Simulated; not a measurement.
# LiOs3: candidate structures, part 2 of 4

Which of 2 starting structures gives the lowest energy for LiOs3? Each is relaxed alike.

DFT PBE, scalar-relativistic, plane waves, PAW. Earlier steps stand in the parts before.

## 3. Rough relaxation on the coarse mesh (candidate A)

Input file input.yaml:

```yaml
crystal:
  lattice:
    - [5.3359289219, 0.0, 0.0]
    - [-2.667964461, 4.6210499992, 0.0]
    - [0.0, 0.0, 4.2829062527]
  atoms:
    - { symbol: Li, position: [0.3333333333, 0.6666666667, 0.25] }
    - { symbol: Li, position: [0.6666666667, 0.3333333333, 0.75] }
    - { symbol: Os, position: [0.833, 0.666, 0.25] }
    - { symbol: Os, position: [0.167, 0.833, 0.75] }
    - { symbol: Os, position: [0.334, 0.167, 0.25] }
    - { symbol: Os, position: [0.167, 0.334, 0.75] }
    - { symbol: Os, position: [0.833, 0.167, 0.25] }
    - { symbol: Os, position: [0.666, 0.833, 0.75] }
basis:
  ecutwfc: 420
kpoints:
  mp_grid: { grid: [6, 6, 4] }
hamiltonian:
  xc: pbe
scf:
  occupations: { method: gaussian, width: 0.1 }
  lower_state_search: "off"
output:
  forces: true
  stress: true
  eigenvalues: true
relax:
  adjacent_minimum: "off"
  f_tol: 0.04
  max_steps: 70
  cell: { stress_tol: 0.4 }
```

Command:

```
$ dft run input.yaml --threads 1 --pin off --max-ram 2560MiB --backend cpu --events-out ev --progress --plain --runs-dir out
```

Log:

```text
Warning: RAYON_NUM_THREADS=1 ignored (pool sized by the plan → 1); use --threads N
Engine: dft, aarch64-unknown-linux-gnu
Pseudopotentials: kind: paw
Pseudopotential: Li, paw, valence charge 3, recommended cutoff 420 eV (normal), Li.paw
Pseudopotential: Os, paw, valence charge 16, recommended cutoff 420 eV (normal), Os.paw
Functional definition: PBE
  parameter kappa = 0.804
  parameter beta = 0.06672455060314922
  exchange = pbe_x(kappa = kappa, mu = beta*pi^2/3)
  correlation = pbe_c(beta = beta)
Crystal: 8 atoms, lattice volume = 105.606 Å³
Basis set: ecut = 420 eV, 2061 PW (Γ), exchange–correlation on 72×72×60 points (8 copies of the dense FFT grid, shifted against one another)
Bands: 62, of which v1, the nominal top of the filled ones, is band 51 counted from 1 (50 counted from 0)
Symmetry: 24 space group operations
Space group: P63/mmc (ITA 194), of the structure as read, at distance tolerance 4.7e-5 Å
k-points: 21 of 144
Non-local potential: Li, projectors of the file, l = 0: 3, l = 1: 2, l = 2: 1
Non-local potential: Os, projectors of the file, l = 0: 3, l = 1: 2, l = 2: 2, l = 3: 1
PAW form: soft (Blöchl's): semilocal exchange-correlation on the pseudo side does not see the compensation charge
PAW one-centre angular grid: Li, 110 points (default); XC on 64 Gauss nodes
PAW one-centre angular grid: Os, 590 points (default); XC on 64 Gauss nodes
Initial density: superposition of atomic densities (neutral atoms: chi_scale 0, normalization atom), corrected by the library's trained network
Initial wavefunctions: pseudopotential atomic-orbital guess
Functional: x = pbe(κ = 0.804, μ = 0.2195149727645171), c = pbe(β = 0.06672455060314922)
SCF iter   1: F=—  HF=-68713.689778 eV  |F-HF|=—  |Δ(HF+E_count)|=         —  Δρ=1.01e-2  dr2=6.58e-2  ethr=1.77e-3  ⟨swp⟩=5.9  Hψ=4291  notcnv=0
preconditioner: auto → Kerker (q_TF=auto, 2.713 Å⁻¹)  [metal: Δε(μ)=0.042 eV  Ē_g=5.603 eV  σ=0.100 eV  W_gap=0.23  n_scr=26 (ndim 8)  ℏωp=25.6 eV  f_vac=0.000  D(μ)=6.21/eV (n_scr^D=70)]
SCF iter   2: F=—  HF=-68713.685543 eV  |F-HF|=—  |Δ(HF+E_count)|=   4.24e-3  Δρ=5.47e-3  dr2=1.98e-2  ethr=6.45e-5  ⟨swp⟩=1.9  Hψ=1612  notcnv=0
SCF iter   3: F=—  HF=-68713.684122 eV  |F-HF|=—  |Δ(HF+E_count)|=   1.42e-3  Δρ=6.88e-4  dr2=3.01e-4  ethr=1.94e-5  ⟨swp⟩=2.0  Hψ=1742  notcnv=0
SCF iter   4: F=—  HF=-68713.684144 eV  |F-HF|=—  |Δ(HF+E_count)|=   2.24e-5  Δρ=1.07e-4  dr2=5.86e-6  ethr=2.96e-7  ⟨swp⟩=2.0  Hψ=1676  notcnv=0
SCF iter   5: F=—  HF=-68713.684165 eV  |F-HF|=—  |Δ(HF+E_count)|=   2.07e-5  Δρ=1.90e-5  dr2=2.88e-7  ethr=5.75e-9  ⟨swp⟩=2.2  Hψ=1892  notcnv=0
SCF iter   6: F=-68713.684165 eV  HF=-68713.684165 eV  |F-HF|=6.00e-9  |Δ(HF+E_count)|=   4.11e-8  Δρ=3.81e-6  dr2=1.76e-8  ethr=9.80e-11  ⟨swp⟩=8.1  Hψ=4438  notcnv=0
SCF 1 converged in 6 iterations: F = -68713.684165 eV  dr2 = 1.76e-8
relax step   1: F+E_penalty+E_count = -68713.68416481 eV  Δ(F+E_penalty+E_count) = +0.000e0 eV  max|allowed force component| = 1.902e0 eV/Å  Δτ_max = 0.0000 Å  P = +7.906 GPa  Ω = 105.606 Å³  (6 SCF iters, dr2 threshold 1.00e-7 eV, accepted)
Crystal: 8 atoms, lattice volume = 111.434 Å³
Basis set: ecut = 420 eV, 2205 PW (Γ), exchange–correlation on 72×72×60 points (8 copies of the dense FFT grid, shifted against one another)
Initial density: handed on by an earlier stage of this run
Initial wavefunctions: those handed on with the density
iter 1 solved again at ethr=2.92e-4 eV; its pass at ethr=3.10e-3 eV (dr2=2.98e-1 eV) is discarded
SCF iter   1: F=—  HF=-68713.920647 eV  |F-HF|=—  |Δ(HF+E_count)|=         —  Δρ=1.27e-2  dr2=3.01e-1  ethr=2.92e-4  ⟨swp⟩=1.0  Hψ=5372  notcnv=0
preconditioner: auto → Kerker (q_TF=auto, 2.688 Å⁻¹)  [metal: Δε(μ)=0.053 eV  Ē_g=5.241 eV  σ=0.100 eV  W_gap=0.29  n_scr=32 (ndim 8)  ℏωp=24.9 eV  f_vac=0.000  D(μ)=5.23/eV (n_scr^D=44)]
SCF iter   2: F=—  HF=-68713.878175 eV  |F-HF|=—  |Δ(HF+E_count)|=   4.25e-2  Δρ=7.33e-3  dr2=1.18e-1  ethr=2.92e-4  ⟨swp⟩=1.0  Hψ=1302  notcnv=0
SCF iter   3: F=—  HF=-68713.852644 eV  |F-HF|=—  |Δ(HF+E_count)|=   2.55e-2  Δρ=9.49e-4  dr2=7.56e-4  ethr=1.15e-4  ⟨swp⟩=2.0  Hψ=1959  notcnv=0
SCF iter   4: F=—  HF=-68713.852605 eV  |F-HF|=—  |Δ(HF+E_count)|=   3.94e-5  Δρ=2.04e-4  dr2=1.09e-4  ethr=7.42e-7  ⟨swp⟩=2.2  Hψ=2225  notcnv=0
SCF iter   5: F=—  HF=-68713.852583 eV  |F-HF|=—  |Δ(HF+E_count)|=   2.11e-5  Δρ=5.54e-5  dr2=3.58e-6  ethr=1.06e-7  ⟨swp⟩=2.0  Hψ=1811  notcnv=0
SCF iter   6: F=-68713.852583 eV  HF=-68713.852583 eV  |F-HF|=6.26e-8  |Δ(HF+E_count)|=   4.32e-7  Δρ=1.02e-5  dr2=1.44e-7  ethr=7.84e-10  ⟨swp⟩=5.7  Hψ=4692  notcnv=0
SCF 2 converged in 6 iterations: F = -68713.852583 eV  dr2 = 1.44e-7
relax step   2: F+E_penalty+E_count = -68713.85258296 eV  Δ(F+E_penalty+E_count) = -1.684e-1 eV  max|allowed force component| = 1.042e0 eV/Å  Δτ_max = 0.0962 Å  P = -7.256 GPa  Ω = 111.434 Å³  energy of the carried Pulay correction = -2.427e-3 eV  (6 SCF iters, dr2 threshold 8.00e-7 eV, accepted)
Crystal: 8 atoms, lattice volume = 108.758 Å³
Basis set: ecut = 420 eV, 2097 PW (Γ), exchange–correlation on 72×72×60 points (8 copies of the dense FFT grid, shifted against one another)
iter 1 solved again at ethr=2.90e-5 eV; its pass at ethr=3.10e-3 eV (dr2=2.96e-2 eV) is discarded
SCF iter   1: F=—  HF=-68714.063475 eV  |F-HF|=—  |Δ(HF+E_count)|=         —  Δρ=4.33e-3  dr2=3.08e-2  ethr=2.90e-5  ⟨swp⟩=1.0  Hψ=5309  notcnv=0
preconditioner: auto → Kerker (q_TF=auto, 2.699 Å⁻¹)  [metal: Δε(μ)=0.069 eV  Ē_g=5.394 eV  σ=0.100 eV  W_gap=0.36  n_scr=32 (ndim 8)  ℏωp=25.2 eV  f_vac=0.000  D(μ)=5.25/eV (n_scr^D=46)]
SCF iter   2: F=—  HF=-68714.059116 eV  |F-HF|=—  |Δ(HF+E_count)|=   4.36e-3  Δρ=2.52e-3  dr2=1.19e-2  ethr=2.90e-5  ⟨swp⟩=1.0  Hψ=1302  notcnv=0
SCF iter   3: F=—  HF=-68714.056505 eV  |F-HF|=—  |Δ(HF+E_count)|=   2.61e-3  Δρ=2.98e-4  dr2=7.02e-5  ethr=1.16e-5  ⟨swp⟩=2.0  Hψ=1819  notcnv=0
SCF iter   4: F=—  HF=-68714.056551 eV  |F-HF|=—  |Δ(HF+E_count)|=   4.60e-5  Δρ=5.68e-5  dr2=6.51e-6  ethr=6.88e-8  ⟨swp⟩=2.4  Hψ=2264  notcnv=0
iter 5 did not close the SCF: its close was put off for the readings that it lacked (scf_convergence_deferred on its scf_iter line)
SCF iter   5: F=-68714.056549 eV  HF=-68714.056549 eV  |F-HF|=2.60e-8  |Δ(HF+E_count)|=   1.20e-6  Δρ=1.59e-5  dr2=2.07e-7  ethr=6.38e-9  ⟨swp⟩=2.0  Hψ=1819  notcnv=0
SCF iter   6: F=-68714.056549 eV  HF=-68714.056549 eV  |F-HF|=1.89e-10  |Δ(HF+E_count)|=   1.19e-9  Δρ=2.16e-6  dr2=3.27e-9  ethr=2.03e-10  ⟨swp⟩=1.4  Hψ=3391  notcnv=0
SCF 3 converged in 6 iterations: F = -68714.056549 eV  dr2 = 3.27e-9
relax step   3: F+E_penalty+E_count = -68714.05654948 eV  Δ(F+E_penalty+E_count) = -2.040e-1 eV  max|allowed force component| = 6.837e-2 eV/Å  Δτ_max = 0.0350 Å  P = -2.260 GPa  Ω = 108.758 Å³  energy of the carried Pulay correction = -1.328e-3 eV  (6 SCF iters, dr2 threshold 8.00e-7 eV, accepted)
Crystal: 8 atoms, lattice volume = 107.802 Å³
iter 1 solved again at ethr=1.04e-7 eV; its pass at ethr=3.10e-3 eV (dr2=1.06e-4 eV) is discarded
SCF iter   1: F=—  HF=-68714.063942 eV  |F-HF|=—  |Δ(HF+E_count)|=         —  Δρ=4.33e-4  dr2=1.33e-4  ethr=1.04e-7  ⟨swp⟩=3.2  Hψ=5470  notcnv=0
preconditioner: auto → Kerker (q_TF=auto, 2.703 Å⁻¹)  [metal: Δε(μ)=0.065 eV  Ē_g=5.452 eV  σ=0.100 eV  W_gap=0.34  n_scr=32 (ndim 8)  ℏωp=25.3 eV  f_vac=0.000  D(μ)=5.24/eV (n_scr^D=46)]
SCF iter   2: F=—  HF=-68714.063992 eV  |F-HF|=—  |Δ(HF+E_count)|=   5.00e-5  Δρ=2.52e-4  dr2=4.77e-5  ethr=1.04e-7  ⟨swp⟩=1.1  Hψ=1305  notcnv=0
SCF iter   3: F=—  HF=-68714.063984 eV  |F-HF|=—  |Δ(HF+E_count)|=   7.56e-6  Δρ=2.83e-5  dr2=1.28e-6  ethr=4.68e-8  ⟨swp⟩=2.0  Hψ=1779  notcnv=0
iter 4 did not close the SCF: its close was put off for the readings that it lacked (scf_convergence_deferred on its scf_iter line)
SCF iter   4: F=-68714.063984 eV  HF=-68714.063984 eV  |F-HF|=7.15e-8  |Δ(HF+E_count)|=   3.88e-7  Δρ=8.80e-6  dr2=1.39e-7  ethr=1.25e-9  ⟨swp⟩=2.0  Hψ=1761  notcnv=0
iter 5 did not close the SCF: its close was put off for the readings that it lacked (scf_convergence_deferred on its scf_iter line)
SCF iter   5: F=-68714.063984 eV  HF=-68714.063984 eV  |F-HF|=2.68e-9  |Δ(HF+E_count)|=   3.68e-8  Δρ=2.38e-6  dr2=7.40e-9  ethr=1.36e-10  ⟨swp⟩=2.0  Hψ=1815  notcnv=0
SCF iter   6: F=-68714.063984 eV  HF=-68714.063984 eV  |F-HF|=5.82e-11  |Δ(HF+E_count)|=  9.75e-10  Δρ=4.14e-7  dr2=1.68e-10  ethr=7.25e-12  ⟨swp⟩=1.0  Hψ=3198  notcnv=0
SCF 4 converged in 6 iterations: F = -68714.063984 eV  dr2 = 1.68e-10
relax step   4: F+E_penalty+E_count = -68714.06398367 eV  Δ(F+E_penalty+E_count) = -7.434e-3 eV  max|allowed force component| = 4.095e-3 eV/Å  Δτ_max = 0.0024 Å  P = +0.097 GPa  Ω = 107.802 Å³  energy of the carried Pulay correction = -9.298e-4 eV  (6 SCF iters, dr2 threshold 8.00e-7 eV, accepted)
Basis set: ecut = 420 eV, 2097 PW (Γ), exchange–correlation on 80×80×60 points (8 copies of the dense FFT grid, shifted against one another)
Initial wavefunctions: pseudopotential atomic-orbital guess (no wavefunctions were taken with the density)
iter 1 solved again at ethr=7.63e-8 eV; its pass at ethr=3.10e-3 eV (dr2=7.78e-5 eV) is discarded
SCF iter   1: F=—  HF=-68714.064587 eV  |F-HF|=—  |Δ(HF+E_count)|=         —  Δρ=2.12e-4  dr2=1.46e-6  ethr=7.63e-8  ⟨swp⟩=3.0  Hψ=7225  notcnv=0
preconditioner: auto → Kerker (q_TF=auto, 2.703 Å⁻¹)  [metal: Δε(μ)=0.064 eV  Ē_g=5.451 eV  σ=0.100 eV  W_gap=0.34  n_scr=32 (ndim 8)  ℏωp=25.3 eV  f_vac=0.000  D(μ)=5.23/eV (n_scr^D=46)]
SCF iter   2: F=—  HF=-68714.064732 eV  |F-HF|=—  |Δ(HF+E_count)|=   1.45e-4  Δρ=1.08e-4  dr2=3.80e-7  ethr=1.43e-9  ⟨swp⟩=2.0  Hψ=1726  notcnv=0
iter 3 did not close the SCF: its close was put off for the readings that it lacked (scf_convergence_deferred on its scf_iter line)
SCF iter   3: F=-68714.064761 eV  HF=-68714.064761 eV  |F-HF|=4.51e-10  |Δ(HF+E_count)|=   2.89e-5  Δρ=1.28e-6  dr2=5.74e-10  ethr=3.73e-10  ⟨swp⟩=2.0  Hψ=2187  notcnv=0
iter 4 did not close the SCF: its close was put off for the readings that it lacked (scf_convergence_deferred on its scf_iter line)
SCF iter   4: F=-68714.064761 eV  HF=-68714.064761 eV  |F-HF|=2.91e-11  |Δ(HF+E_count)|=  3.93e-10  Δρ=3.52e-7  dr2=8.75e-11  ethr=1.00e-12  ⟨swp⟩=2.3  Hψ=2034  notcnv=0
iter 5 did not close the SCF: its close was put off for the readings that it lacked (scf_convergence_deferred on its scf_iter line)
SCF iter   5: F=-68714.064761 eV  HF=-68714.064761 eV  |F-HF|=2.91e-11  |Δ(HF+E_count)|=  2.91e-11  Δρ=5.86e-8  dr2=6.43e-12  ethr=1.00e-12  ⟨swp⟩=1.0  Hψ=1302  notcnv=0
iter 6 did not close the SCF: its close was put off for the readings that it lacked (scf_convergence_deferred on its scf_iter line)
SCF iter   6: F=-68714.064761 eV  HF=-68714.064761 eV  |F-HF|=2.91e-11  |Δ(HF+E_count)|=  5.82e-11  Δρ=2.00e-8  dr2=6.25e-13  ethr=1.00e-12  ⟨swp⟩=1.0  Hψ=1302  notcnv=0
SCF iter   7: F=-68714.064761 eV  HF=-68714.064761 eV  |F-HF|=1.46e-11  |Δ(HF+E_count)|=  4.37e-11  Δρ=4.31e-9  dr2=2.12e-14  ethr=1.00e-12  ⟨swp⟩=1.0  Hψ=2700  notcnv=0
SCF 5 converged in 7 iterations: F = -68714.064761 eV  dr2 = 2.12e-14
relax step   5: F+E_penalty+E_count = -68714.06476120 eV  Δ(F+E_penalty+E_count) = -7.775e-4 eV  max|allowed force component| = 4.063e-3 eV/Å  Δτ_max = 0.0000 Å  P = +0.084 GPa  Ω = 107.802 Å³  stress off target by 1.27e-1 GPa  SCF on the basis re-selected at this cell (its energy is not comparable with the rows above)  (7 SCF iters)
basis re-selected at this cell: Δ(F+E_penalty+E_count) = -7.775e-4 eV, ΔP = -0.012 GPa vs the last step (what re-selecting the basis moved, of the pressure what is left beyond the Pulay correction that the steps carried, after the strain that the cell walked since its last selection, with what the two solves' SCF thresholds leave and, on support functions, any second-order correction that the steps lacked; it is no measure of the basis error at this ecutwfc). The dense FFT grid was sized anew with the basis: this SCF ran on 40×40×30 points, the steps before it on 36×36×30, so part of this shift can come from that change (see relax.cell in the input reference). This SCF's stress stands 1.27e-1 GPa from its target on what of the cell is left free (relax.cell.stress_tol is 4.00e-1 GPa) and its largest allowed force component is 4.06e-3 eV/Å (relax.f_tol is 4.00e-2 eV/Å): within both
SCF converged after 7 iterations
Free energy (F): -68714.064761 eV
Harris-Foulkes:  -68714.064761 eV  (|F-HF|=1.46e-11)
Internal energy: -68714.038589 eV  (E = F + TS)
E sigma→0 (E₀):  -68714.051675 eV
Entropy (-TS):   -0.026172 eV (-3.272 meV/atom)
Fermi energy:    20.641642 eV
--- Per-component energies (eV) ---
  E_band       = -934.221721
  E_kinetic    = 3416.142026
  E_local      = -6375.167200  (includes V_loc(G=0)·N_el)
  E_nonlocal   = -75.372130
  E_hartree    = 2555.796978
  E_xc         = -1619.777213
  E_vxc        = -1729.309484  (∫ρ·V_xc dr)
  E_paw        = -54112.787969  (= ΣΔE_a)
  E_vpaw       = -1282.108463  (= ΣTr[D̂ρ^β])
  E_aug_tail   = -0.000422  (compensation charges beyond the density's cutoff)
  E_ewald      = -12502.872659
  E_smearing   = -0.026172  (= −TS)
  E_closure    = 0.000000  (closes the sum)
  Σ components = -68714.064761   (vs F -68714.064761, Δ=0.00e0)
--- Forces (eV/Å), atoms counted from 1 ---
  atom   1  Li    -0.00000000     0.00000000     0.00000000
  atom   2  Li     0.00000000     0.00000000     0.00000000
  atom   3  Os    -0.00000000     0.00406309     0.00000000
  atom   4  Os    -0.00351874     0.00203155     0.00000000
  atom   5  Os    -0.00351874    -0.00203155     0.00000000
  atom   6  Os     0.00000000    -0.00406309     0.00000000
  atom   7  Os     0.00351874    -0.00203155     0.00000000
  atom   8  Os     0.00351874     0.00203155     0.00000000
  max |Σ_I F_I| component: 1.04e-17 eV/Å
--- Stress (GPa, compression-positive) ---
        0.127083       0.000000       0.000000
       -0.000000       0.127083       0.000000
        0.000000       0.000000      -0.000728
  P = ⅓ Tr σ = 0.0845 GPa (0.845 kbar)
--- Band table (eV; the first three rows and the last of 21) ---
  k-point 0: bands = ["-65.7242", "-65.6490", "-65.6460", "-65.6460", "-65.6091", "-65.6091", "-25.7184", "-25.5688", "-25.5281", "-25.2840", "-25.2840", "-25.2412", "-25.2412", "-25.2291", "-25.2291", "-24.9306", "-24.9285", "-24.9285", "-24.8308", "-24.7828", "-24.7828", "-24.7137", "-24.7137", "-24.6342", "-23.9696", "-23.9665", "11.1424", "14.2286", "14.2864", "14.4781", "14.8560", "14.8560", "15.1042", "15.1042", "15.3115", "16.1914", "16.1914", "17.5963", "17.7758", "17.8266", "17.8266", "17.9799", "17.9799", "18.6324", "18.7511", "18.7511", "20.4614", "20.4614", "20.6169", "20.6169", "20.7349", "21.2139", "21.2139", "21.6182", "21.6182", "22.1183", "23.2220", "23.7929", "23.8741", "24.1823", "25.1251", "25.1251"]
  k-point 1: bands = ["-65.7132", "-65.6601", "-65.6406", "-65.6406", "-65.6145", "-65.6145", "-25.7045", "-25.6338", "-25.4107", "-25.4107", "-25.3877", "-25.3137", "-25.3137", "-25.0535", "-25.0535", "-24.9348", "-24.9092", "-24.9092", "-24.8881", "-24.7780", "-24.7780", "-24.7105", "-24.7105", "-24.6785", "-23.9647", "-23.9619", "11.6898", "13.7953", "14.3471", "14.6233", "14.7474", "14.7474", "15.3461", "15.3461", "16.1959", "16.3432", "16.3432", "16.5666", "16.5666", "16.6237", "18.2038", "18.9694", "19.0464", "19.0464", "19.8097", "19.8097", "19.8629", "20.3055", "20.3055", "20.3123", "20.3123", "21.1635", "21.1635", "21.3731", "21.8789", "21.8789", "22.1524", "23.5872", "23.8202", "23.9285", "23.9285", "24.0640"]
  k-point 2: bands = ["-65.6867", "-65.6867", "-65.6275", "-65.6275", "-65.6275", "-65.6275", "-25.6743", "-25.6743", "-25.4206", "-25.4206", "-25.4206", "-25.4206", "-25.1626", "-25.1626", "-24.9212", "-24.9212", "-24.9212", "-24.9212", "-24.7841", "-24.7841", "-24.7442", "-24.7442", "-24.7442", "-24.7442", "-23.9595", "-23.9595", "12.8805", "12.8805", "14.6980", "14.6980", "15.0393", "15.0393", "15.0393", "15.0393", "16.3479", "16.3479", "16.3479", "16.3479", "16.3734", "16.3734", "18.5903", "18.5903", "19.7597", "19.7597", "19.7597", "19.7597", "19.8989", "19.8989", "20.7265", "20.7265", "20.7265", "20.7265", "21.4419", "21.4419", "21.4419", "21.4419", "22.5998", "22.5998", "23.6448", "23.6448", "23.6448", "23.6448"]
  k-point 20: bands = ["-65.6715", "-65.6715", "-65.6429", "-65.6429", "-65.6275", "-65.6275", "-25.4522", "-25.4522", "-25.4003", "-25.4003", "-25.3299", "-25.3299", "-25.2064", "-25.2064", "-25.0668", "-25.0668", "-24.9982", "-24.9982", "-24.8626", "-24.8626", "-24.7771", "-24.7771", "-24.7265", "-24.7265", "-23.9547", "-23.9547", "14.3667", "14.3667", "14.7925", "14.7925", "15.9073", "15.9073", "16.1111", "16.1111", "16.3046", "16.3046", "16.4948", "16.4948", "17.1593", "17.1593", "17.2420", "17.2420", "17.8956", "17.8956", "18.6043", "18.6043", "18.8569", "18.8569", "19.5747", "19.5747", "19.6809", "19.6809", "21.3834", "21.3834", "21.4954", "21.4954", "22.0877", "22.0877", "22.5606", "22.5606", "22.7773", "22.7773"]
--- Relaxed structure (4 steps of the walk, 4 accepted, 1 SCFs on fresh bases) ---
  F+E_penalty+E_count = -68714.06476120 eV   max|allowed force component| = 4.063e-3 eV/Å   (the final SCF, on the basis selected at the relaxed cell)
  cell:  # Å, volume = 107.8020 Å³
    - [5.397583377276316, 2.920106518759598e-11, 0.0]
    - [-2.698791688663447, 4.674444323751295, 0.0]
    - [0.0, 0.0, 4.272651967018482]
  atoms:
    - { symbol: Li, position: [0.33333333333333337, 0.6666666666666667, 0.24999999999999997] }
    - { symbol: Li, position: [0.6666666666666667, 0.3333333333333333, 0.7499999999999999] }
    - { symbol: Os, position: [0.8266462040939768, 0.6532924081879539, 0.24999999999999997] }
    - { symbol: Os, position: [0.1733537959060231, 0.8266462040939769, 0.7499999999999999] }
    - { symbol: Os, position: [0.34670759181204613, 0.17335379590602304, 0.24999999999999997] }
    - { symbol: Os, position: [0.17335379590602304, 0.346707591812046, 0.7499999999999999] }
    - { symbol: Os, position: [0.8266462040939769, 0.173353795906023, 0.24999999999999997] }
    - { symbol: Os, position: [0.6532924081879541, 0.8266462040939772, 0.7499999999999999] }
```

It took 40 s on 1 thread of Arm Neoverse V1, shared host; peak memory 0.43 GiB.

The steps of the relaxation:

```csv
step,energy from step 1 (eV/cell),largest force component (eV/Å),pressure (GPa),volume (Å³)
1,0.0000,1.9020,7.91,105.61
2,-0.1684,1.0422,-7.26,111.43
3,-0.3724,0.0684,-2.26,108.76
4,-0.3798,0.0041,0.10,107.80
5,-0.3806,0.0041,0.08,107.80
```

Step 1 is the start. Step 5 repeats the geometry before it on a plane-wave basis chosen anew for that cell, so its energy need not be comparable with the rows above.

|  | before | after | change |
| --- | --- | --- | --- |
| a (Å) | 5.336 | 5.398 | +1.2 % |
| b (Å) | 5.336 | 5.398 | +1.2 % |
| c (Å) | 4.283 | 4.273 | -0.2 % |
| volume (Å³/atom) | 13.20 | 13.48 | +2.1 % |
| shortest distance (Å) | 2.636 | 2.591 | -1.7 % |
| space group (0.01 Å) | P6_3/mmc | P6_3/mmc | same |

The run keeps the 24 symmetry operations of the start, so it could not have lowered the symmetry.

(Continued in part 3 of 4.)
